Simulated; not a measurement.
# AlCo: a surface, (110), 1 layers, part 2 of 2

Aim: cut a slab of AlCo (110), 1 layers from the relaxed bulk, relax it, and get surface energy and work function. Methods of the runs shown: PAW, LAPW, norm-conserving and crystal datasets. Its runs: bulk cell relaxed (PAW); bulk in the slab's orientation (LAPW and PAW); the reference run (LAPW, PAW, norm-conserving and crystal datasets).

DFT PBE; a cell built from a prototype (CsCl type), not taken from measurement. «Crystal datasets» are all-electron PAW datasets made for this crystal. Earlier steps stand in the parts before.

## Step 7: Slab as cut, LAPW

File input.yaml:

```yaml
crystal:
  lattice:
    - [2.8528193275, 0.0, 0.0]
    - [0.0, 4.034495784, 0.0]
    - [0.0, 0.0, 16.0]
  atoms:
    - { symbol: Co, position: [0.75, 0.25, 0.5] }
    - { symbol: Al, position: [0.25, 0.75, 0.5] }
kpoints:
  mp_grid: { grid: [13, 9, 1] }
scf:
  occupations: { method: fermi_dirac, width: 0.1 }
hamiltonian:
  xc: pbe
  pseudopotentials: { kind: all_electron, lapw: { basis_error: 0.001 } }
output:
  forces: true
  stress: true
  eigenvalues: true
  populations: true
  dos: { projected: true, de: 0.2, e_range: [-14, 8] }
efield:
  axis: 3
  amplitude: 0
  dipole_correction: true
```

Started as:

```
$ dft run input.yaml --threads 2 --pin off --max-ram 6144MiB --backend cpu --events-out ev --progress --plain --runs-dir out
```

What it wrote, shortened:

```text
Co: projections on atomic orbitals take those of the free atom 1s2 2s2 2p6 3s2 3p6 3d7 4s2, of charge +0.00 (hamiltonian.pseudopotentials.projection_atoms)
Al: projections on atomic orbitals take those of the free atom 1s2 2s2 2p6 3s2 3p1, of charge +0.00 (hamiltonian.pseudopotentials.projection_atoms)
LAPW: plane waves up to 8.274 Å⁻¹, error target 1.0e-3 eV per atom; small_component_spin mean_spin; Al in spheres of 1.135 Å, 11 of its electrons in bands, Dirac shells []; Co in spheres of 1.336 Å, 17 of its electrons in bands, Dirac shells []
[...]
Pseudopotentials: kind: all_electron
Pseudopotential: Co, LAPW, valence charge 17, Koelling and Harmon's equation, gaussian nucleus
Pseudopotential: Al, LAPW, valence charge 11, Koelling and Harmon's equation, gaussian nucleus
Functional definition: PBE
[...]
Crystal: 2 atoms, lattice volume = 184.155 Å³
[...]
Work function:   Φ+ = 4.9184 eV   Φ− = 4.9184 eV
Levels:          The Fermi level and band energies are counted from a zero that moves with the ramp; work functions are not
[...]
--- Forces (eV/Å), atoms counted from 1 ---
  atom   1  Co     0.00000000     0.00000000    -0.00000004
  atom   2  Al     0.00000000     0.00000000    -0.00000002
[...]
--- Stress (GPa, compression-positive) ---
       -3.298527       0.000000       0.000000
        0.000000      -2.838353       0.000000
        0.000000       0.000000       0.000338
  P = ⅓ Tr σ = -2.0455 GPa (-20.455 kbar)
--- Band table (eV; the first three rows and the last of 35) ---
  k-point 0: bands = ["-104.7670", "-96.1066", "-66.3080", "-66.2067", "-66.1749", "-59.5637", "-59.3793", "-59.2930", "-9.1008", "-3.8132", "-2.7078", "-2.6916", "-2.6378", "-2.5589", "-2.1444", "-0.8364", "1.9281", "2.7391"]
[...]
--- Löwdin populations: 2 sites ---
  site symbol       q [e]
     0     Co     26.5482
     1     Al     13.2729
  spilling = 0.004473 (of n_electrons = 40.000000)
```

Wall time 34 s (2 threads of Arm Neoverse V1, shared host); peak memory 0.87 GiB.

In short: no gap; work function 4.92 eV.

## Step 8: Slab as cut, PAW

input.yaml, as its differences from that of step 7:

```diff
@@ -14,3 +14,3 @@
   xc: pbe
-  pseudopotentials: { kind: all_electron, lapw: { basis_error: 0.001 } }
+  pseudopotentials: { kind: paw }
 output:
@@ -20,3 +20,2 @@
   populations: true
-  dos: { projected: true, de: 0.2, e_range: [-14, 8] }
 efield:
```

Started as:

```
$ dft run input.yaml --threads 2 --pin off --max-ram 6144MiB --backend cpu --events-out ev --progress --plain --runs-dir out
```

What it wrote, shortened:

```text
[...]
[... 4 set-up lines as earlier in the session ...]
[...]
Crystal: 2 atoms, lattice volume = 184.155 Å³
Basis set: ecut = 420 eV, 3609 PW (Γ), exchange–correlation on 40×54×216 points (8 copies of the dense FFT grid, shifted against one another)
Bands: 14, of which v1, the nominal top of the filled ones, is band 10 counted from 1 (9 counted from 0)
Symmetry: 4 space group operations
k-points: 35 of 117
[...]
SCF iter   1: F=—  HF=-5661.790345 eV  |F-HF|=—  |Δ(HF+E_count)|=         —  Δρ=9.17e-3  dr2=1.21e-1  ethr=1.77e-3  p=0.000 e·Å  D=3.54e-14 V/Å  ΔV_dip=-0.00 eV  dr2_dipole=1.32e-12  V_vac-E_F(+/−)=4.67/4.67 eV  ⟨swp⟩=7.5  Hψ=3197  notcnv=0
[...]
Fermi energy:    -2.416411 eV
Dipole field:    D = -0.000000 V/Å  (p = -0.000000 e·Å, saw-weighted, corrected)
Work function:   Φ+ = 4.9174 eV   Φ− = 4.9174 eV
Levels:          The Fermi level and band energies are counted from a zero that moves with the ramp; work functions are not
[...]
--- Forces (eV/Å), atoms counted from 1 ---
  atom   1  Co     0.00000000     0.00000000     0.00000014
  atom   2  Al     0.00000000     0.00000000     0.00000005
[...]
--- Stress (GPa, compression-positive) ---
       -3.297364       0.000000       0.000000
        0.000000      -2.840645       0.000000
        0.000000       0.000000       0.000389
  P = ⅓ Tr σ = -2.0459 GPa (-20.459 kbar)
--- Band table (eV; the first three rows and the last of 35) ---
  k-point 0: bands = ["-96.2939", "-59.7625", "-59.5706", "-59.4784", "-9.2908", "-4.0092", "-2.8994", "-2.8806", "-2.8274", "-2.7555", "-2.3370", "-1.0262", "1.7352", "2.5473"]
[...]
--- Löwdin populations: 2 sites ---
  site symbol       q [e]
     0     Co     16.6042
     1     Al      3.2182
  spilling = 0.008882 (of n_electrons = 20.000000)
```

Wall time 7.8 s (2 threads of Arm Neoverse V1, shared host); peak memory 0.41 GiB.

In short: no gap; work function 4.92 eV.

## Step 9: Slab as cut, norm-conserving

input.yaml, as its differences from that of step 8:

```diff
@@ -14,3 +14,3 @@
   xc: pbe
-  pseudopotentials: { kind: paw }
+  pseudopotentials: { kind: nc }
 output:
@@ -19,3 +19,2 @@
   eigenvalues: true
-  populations: true
 efield:
```

Started as:

```
$ dft run input.yaml --threads 2 --pin off --max-ram 6144MiB --backend cpu --events-out ev --progress --plain --runs-dir out
```

What it wrote, shortened:

```text
[...]
Pseudopotentials: kind: nc
Pseudopotential: Co, nc, valence charge 17, recommended cutoff 1306.14654 eV (normal), Co.nc.paw (PseudoDojo's, or run here from an input of PseudoDojo's: the run reads no file of this project's for it)
Pseudopotential: Al, nc, valence charge 3, recommended cutoff 544.227725 eV (normal), Al.nc.paw
[... 1 set-up line as earlier in the session ...]
[...]
Crystal: 2 atoms, lattice volume = 184.155 Å³
Basis set: ecut = 1306.14654 eV, 19781 PW (Γ), exchange–correlation on 72×96×384 points (8 copies of the dense FFT grid, shifted against one another)
Bands: 14, of which v1, the nominal top of the filled ones, is band 10 counted from 1 (9 counted from 0)
[... 1 set-up line as earlier in the session ...]
k-points: 35 of 117
[...]
SCF converged after 10 iterations
Free energy (F): -4329.746149 eV
[...]
E sigma→0 (E₀):  -4329.665688 eV
Entropy (-TS):   -0.160922 eV (-80.461 meV/atom)
Fermi energy:    -2.387172 eV
Dipole field:    D = 0.000000 V/Å  (p = 0.000000 e·Å, saw-weighted, corrected)
Work function:   Φ+ = 4.9156 eV   Φ− = 4.9156 eV
Levels:          The Fermi level and band energies are counted from a zero that moves with the ramp; work functions are not
[...]
--- Forces (eV/Å), atoms counted from 1 ---
  atom   1  Co     0.00000000     0.00000000     0.00000009
  atom   2  Al     0.00000000     0.00000000    -0.00000013
[...]
--- Stress (GPa, compression-positive) ---
       -3.280094       0.000000       0.000000
        0.000000      -2.822996       0.000000
        0.000000       0.000000       0.000090
  P = ⅓ Tr σ = -2.0343 GPa (-20.343 kbar)
--- Band table (eV; the first three rows and the last of 35) ---
  k-point 0: bands = ["-96.3201", "-59.7550", "-59.5683", "-59.4773", "-9.2604", "-3.9854", "-2.8746", "-2.8464", "-2.7980", "-2.7201", "-2.3139", "-0.9891", "1.7633", "2.5733"]
[...]
```

Run time: 30 s. Hardware: 2 threads of Arm Neoverse V1, shared host; peak memory 0.83 GiB.

Read from it: no gap; work function 4.92 eV.

## Step 10: Slab as cut, crystal datasets

input.yaml, as its differences from that of step 9:

```diff
@@ -14,3 +14,3 @@
   xc: pbe
-  pseudopotentials: { kind: nc }
+  pseudopotentials: { kind: all_electron, datasets: crystal }
 output:
```

Started as:

```
$ dft run input.yaml --threads 2 --pin off --max-ram 6144MiB --backend cpu --events-out ev --progress --plain --runs-dir out
```

What it wrote, shortened:

```text
[...]
band count auto-derived: 11 (N_el = 12.0; filled up to band 6; 10 by the electrons, moments and atoms)
[...]
[... 1 set-up line as earlier in the session ...]
Pseudopotential: Co, paw, valence charge 9, recommended cutoff 200 eV (normal), Koelling and Harmon's equation, gaussian nucleus
Pseudopotential: Al, paw, valence charge 3, recommended cutoff 200 eV (normal), Koelling and Harmon's equation, gaussian nucleus
[... 1 set-up line as earlier in the session ...]
[...]
Crystal: 2 atoms, lattice volume = 184.155 Å³
Basis set: ecut = 200 eV, 1191 PW (Γ), exchange–correlation on 30×40×150 points (8 copies of the dense FFT grid, shifted against one another)
Bands: 11, of which v1, the nominal top of the filled ones, is band 6 counted from 1 (5 counted from 0)
[... 1 set-up line as earlier in the session ...]
k-points: 35 of 117
[...]
In the spheres:  the bands' charges fall short by 2.9e-6 e at most (sound up to 1e-3)
Fermi energy:    -2.225219 eV
Dipole field:    D = -0.000001 V/Å  (p = -0.000001 e·Å, saw-weighted, corrected)
Work function:   Φ+ = 4.9184 eV   Φ− = 4.9184 eV
Levels:          The Fermi level and band energies are counted from a zero that moves with the ramp; work functions are not
[...]
  The terms above E_closure are by the made datasets' own strengths, without shells solved beside the bands.
--- Forces (eV/Å), atoms counted from 1 ---
  atom   1  Co     0.00000000     0.00000000     0.00000144
  atom   2  Al     0.00000000     0.00000000     0.00000059
[...]
--- Stress (GPa, compression-positive) ---
       -3.296372       0.000000       0.000000
        0.000000      -2.834948       0.000000
        0.000000       0.000000       0.000074
  P = ⅓ Tr σ = -2.0437 GPa (-20.437 kbar)
--- Band table (eV; the first three rows and the last of 35) ---
  k-point 0: bands = ["-9.1008", "-3.8130", "-2.7078", "-2.6916", "-2.6377", "-2.5589", "-2.1443", "-0.8365", "1.9279"]
[...]
```

Run time: 7.8 s. Hardware: 2 threads of Arm Neoverse V1, shared host; peak memory 0.46 GiB.

Result: no gap; work function 4.92 eV.

## Step 11: The series in one table

| run | surface energy (J/m²) | work function (eV; upper / lower face where they differ) | gap (eV) | largest force (eV/Å) | time |
| --- | --- | --- | --- | --- | --- |
| Slab as cut, LAPW | 2.136 | 4.92 | none | 0.000 | 34 s |
| Slab as cut, PAW | 2.136 | 4.92 | none | 0.000 | 7.8 s |
| Slab as cut, norm-conserving | – | 4.92 | none | 0.000 | 30 s |
| Slab as cut, crystal datasets | – | 4.92 | none | 0.000 | 7.8 s |

Surface energy: (F of the slab less that of as many bulk atoms) over twice the area, the bulk computed in the slab's orientation.

## Step 12: What came out

This closing draws on all 2 parts.

| quantity | value |
| --- | --- |
| surface energy (LAPW, cut) | 2.14 J/m² |
| work function (LAPW, cut) | 4.92 eV |
| surface energy (PAW, cut) | 2.14 J/m² |
| work function (PAW, cut) | 4.92 eV |
| work function (norm-conserving, cut) | 4.92 eV |
| work function (crystal datasets, cut) | 4.92 eV |

Thickness wasn't converged, and no reconstruction was sought. Spin polarisation is left out here, though a magnetic state may lie well lower.
